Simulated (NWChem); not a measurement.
System: CH$_{3}$F$_{3}$Si; SMILES [Si](F)(C)(F)F

```xyz
8

C      0.0000     0.0000     1.8029
Si     0.0000     0.0000    -0.0290
F      0.0000     1.4882    -0.6288
F     -1.2888    -0.7441    -0.6288
F      1.2888    -0.7441    -0.6288
H      0.8939     0.5122     2.1886
H     -0.0034    -1.0302     2.1886
H     -0.8905     0.5180     2.1886
```
Atoms are numbered in this order, from 1.

Program: NWChem. Medium grid unless said otherwise, to which SCAN and Minnesota functionals are sensitive. All runs use the structure optimised with PBE0/def2-SVP.

Task: Order these by “highest occupied level (eV)”, lowest first: B3LYP/def2-SVP; PBE/def2-SVP; r2SCAN/def2-SVP; PW6B95/def2-SVP.

Result: PW6B95/def2-SVP (-10.55), B3LYP/def2-SVP (-10.15), r2SCAN/def2-SVP (-9.23), PBE/def2-SVP (-8.76)
